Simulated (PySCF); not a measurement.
**CH6AlClOSi (SMILES [CH3][Al]([Cl])[O][SiH3]) at 4 levels**

Aim: a comparison of 4 runs (HF/3-21G, PBE0/def2-SVP, wB97X/def2-SVP, TPSS/6-31+G*) of CH6AlClOSi. 

The results are computed with PySCF 2.14.0.

## 1. The system as given

The species is CH6AlClOSi (11 atoms), meant as a singlet with charge 0. As SMILES, `[CH3][Al]([Cl])[O][SiH3]`. Geometry: relaxed at PBE0-D4/def2-TZVP. This is one conformer, not always the lowest.

Bond lengths: C1–Al2 1.929 Å, Al2–Cl3 2.098 Å, Al2–O4 1.678 Å, O4–Si5 1.628 Å, C1–H6 1.092 Å, C1–H7 1.094 Å, C1–H8 1.094 Å, Si5–H9 1.487 Å, Si5–H10 1.487 Å, Si5–H11 1.487 Å. Some angles: C1–Al2–Cl3 120.7°, C1–Al2–O4 122.4°, Cl3–Al2–O4 116.9°, Al2–O4–Si5 159.6°, Al2–C1–H6 111.8°, Al2–C1–H7 110.6°, Al2–C1–H8 110.7°, O4–Si5–H9 109.4°, O4–Si5–H10 110.9°, O4–Si5–H11 109.8°.

## 2. Energy and gradient at HF/3-21G (run 1)

The input, start.xyz:

```xyz
11

C     -1.638400     1.469000    -0.915700
Al    -0.175000     0.211700    -0.917800
Cl     0.704300    -0.406700    -2.719400
O      0.455200    -0.435600     0.496200
Si     1.409800    -1.313600     1.480000
H     -1.993900     1.674700     0.095600
H     -1.334000     2.414600    -1.373300
H     -2.476100     1.088200    -1.506500
H      1.666600    -0.550400     2.729600
H      2.710800    -1.615700     0.825700
H      0.735900    -2.593000     1.826400
```

The input, input.py:

```python
# [CH3][Al]([Cl])[O][SiH3]
import pyscf.grad
from pyscf import gto, scf

mol = gto.M(
    atom='start.xyz',
    spin=0,
    max_memory=1860,
    basis='3-21g',
    verbose=3,
)

mf = scf.RHF(mol)
mf.conv_tol = 1e-10
mf.kernel()
if not mf.converged:
    mf = mf.newton().run(mf.mo_coeff, mf.mo_occ)

etot = mf.e_tot
print('E = %.10f Eh' % etot)
grad = mf.Gradients().kernel()
dip = mf.dip_moment()
pop, q = mf.mulliken_pop()
```

Launch:

```sh
$ OMP_NUM_THREADS=1 python input.py
```

Standard output:

```text
converged SCF energy = -1101.07234843586
[... 9 lines left out ...]
Dipole moment(X, Y, Z, Debye): -1.32125,  1.01199,  1.88192
[... 81 lines left out ...]
charge of   10H =     -0.24323
```

It took 4.8 s on 1 thread of Intel Xeon at 2.70GHz, shared host; peak memory 0.14 GiB.

## 3. Energy and forces at PBE0/def2-SVP (run 2)

The input, mol.xyz:

```xyz
11
CH6AlClOSi
C     -1.638400     1.469000    -0.915700
Al    -0.175000     0.211700    -0.917800
Cl     0.704300    -0.406700    -2.719400
O      0.455200    -0.435600     0.496200
Si     1.409800    -1.313600     1.480000
H     -1.993900     1.674700     0.095600
H     -1.334000     2.414600    -1.373300
H     -2.476100     1.088200    -1.506500
H      1.666600    -0.550400     2.729600
H      2.710800    -1.615700     0.825700
H      0.735900    -2.593000     1.826400
```

The input, input.py:

```python
# [CH3][Al]([Cl])[O][SiH3]
from pyscf import gto, dft

mol = gto.M(
    atom='mol.xyz',
    max_memory=1860,
    spin=0,
    basis='def2-svp',
    verbose=4,
)

mf = dft.RKS(mol)
mf.xc = 'pbe0'
mf.grids.level = 5
mf.conv_tol = 1e-10
mf.kernel()
if not mf.converged:
    mf = mf.newton().run(mf.mo_coeff, mf.mo_occ)

e_tot = mf.e_tot
print('E = %.10f Eh' % e_tot)
grad = mf.nuc_grad_method().kernel()
dip = mf.dip_moment()
pop, q = mf.mulliken_pop()
```

Launch:

```sh
$ OMP_NUM_THREADS=1 python input.py
```

Standard output:

```text
PySCF version 2.14.0

[... 78 lines left out ...]
converged SCF energy = -1108.31243584255
[... 13 lines left out ...]
Dipole moment(X, Y, Z, Debye): -1.09700,  0.90884,  0.68879
[... 124 lines left out ...]
charge of   10H =     -0.11077
```

Run time: 53 s. Hardware: 1 thread of Intel Xeon at 2.70GHz, shared host; peak memory 1.1 GiB.

Run 3 isn't shown in full; the table further down has it.

## 4. Energy and gradient at TPSS/6-31+G(d) (spherical functions) (run 4)

The input, run.py:

```python
import pyscf.grad
from pyscf import gto, dft

molecule = gto.M(
    atom=[
    ('C', (-1.638400, 1.469000, -0.915700)),
    ('Al', (-0.175000, 0.211700, -0.917800)),
    ('Cl', (0.704300, -0.406700, -2.719400)),
    ('O', (0.455200, -0.435600, 0.496200)),
    ('Si', (1.409800, -1.313600, 1.480000)),
    ('H', (-1.993900, 1.674700, 0.095600)),
    ('H', (-1.334000, 2.414600, -1.373300)),
    ('H', (-2.476100, 1.088200, -1.506500)),
    ('H', (1.666600, -0.550400, 2.729600)),
    ('H', (2.710800, -1.615700, 0.825700)),
    ('H', (0.735900, -2.593000, 1.826400)),
],
    max_memory=1860,
    basis='6-31+g*',
    verbose=4,
    spin=0,
    charge=0,
)

mf = dft.RKS(molecule)
mf.xc = 'tpss'
mf.grids.level = 5
mf.conv_tol = 1e-10
mf.kernel()
if not mf.converged:
    mf = mf.newton().run(mf.mo_coeff, mf.mo_occ)

etot = mf.e_tot
print(f'total energy: {etot:.8f} hartree')
grad = mf.Gradients().kernel()
mf.analyze()
```

Launch:

```sh
$ OMP_NUM_THREADS=1 python run.py
```

Standard output:

```text
PySCF version 2.14.0

[... 85 lines left out ...]
total energy: -1109.26413177 hartree
[... 29 lines left out ...]
MO #9   energy= -6.99910830576011  occ= 2
[... 14 lines left out ...]
MO #24  energy= -0.375194176735068 occ= 2
[... 14 lines left out ...]
MO #39  energy= 0.0335708355271476 occ= 0
[... 14 lines left out ...]
MO #54  energy= 0.154721981395024  occ= 0
[... 14 lines left out ...]
MO #69  energy= 0.409776998062437  occ= 0
[... 14 lines left out ...]
MO #84  energy= 0.715993436103828  occ= 0
[... 14 lines left out ...]
MO #99  energy= 1.2229781996026    occ= 0
[... 14 lines left out ...]
MO #114 energy= 2.67952274877965   occ= 0
[... 128 lines left out ...]
Dipole moment(X, Y, Z, Debye): -1.18047,  0.95379,  0.90235
```

Wall time 1.7 min (1 thread of Intel Xeon at 2.70GHz, shared host); peak memory 1.2 GiB.

## 5. Overview of the runs

```
run                               level  integration grid   energy (Eh)  dipole moment (D)  HOMO energy (eV)  LUMO energy (eV)  wall time
  1                            HF/3-21G                 –  -1101.072348               2.51            -11.80              2.39      4.8 s
  2                       PBE0/def2-SVP                 5  -1108.312436               1.58             -8.62             -0.25       53 s
  3                      wB97X/def2-SVP                 5  -1108.795391               1.59            -11.02              1.77       87 s
  4  TPSS/6-31+G* (spherical functions)                 5  -1109.264132               1.77             -7.50             -1.37    1.7 min
```

## 6. Results

| quantity | value |
| --- | --- |
| run 4: total energy | -1109.26413 Eh |
| run 4: dipole moment | 1.77 D |
| run 4: HOMO energy | -7.50 eV |
| run 4: LUMO energy | -1.37 eV |
| run 4: HOMO–LUMO gap | 6.14 eV |
| run 4: largest force on an atom | 1.087 eV/Å |

The dipole moment (its size) runs from 1.58 D (PBE0/def2-SVP) to 2.51 D (HF/3-21G). The two ends differ in method and basis. The HOMO–LUMO gap runs from 6.14 eV (TPSS/6-31+G*) to 14.19 eV (HF/3-21G). Totals of different functionals can't be ranked against each other. All runs together took 4.1 min, the longest 1.7 min.
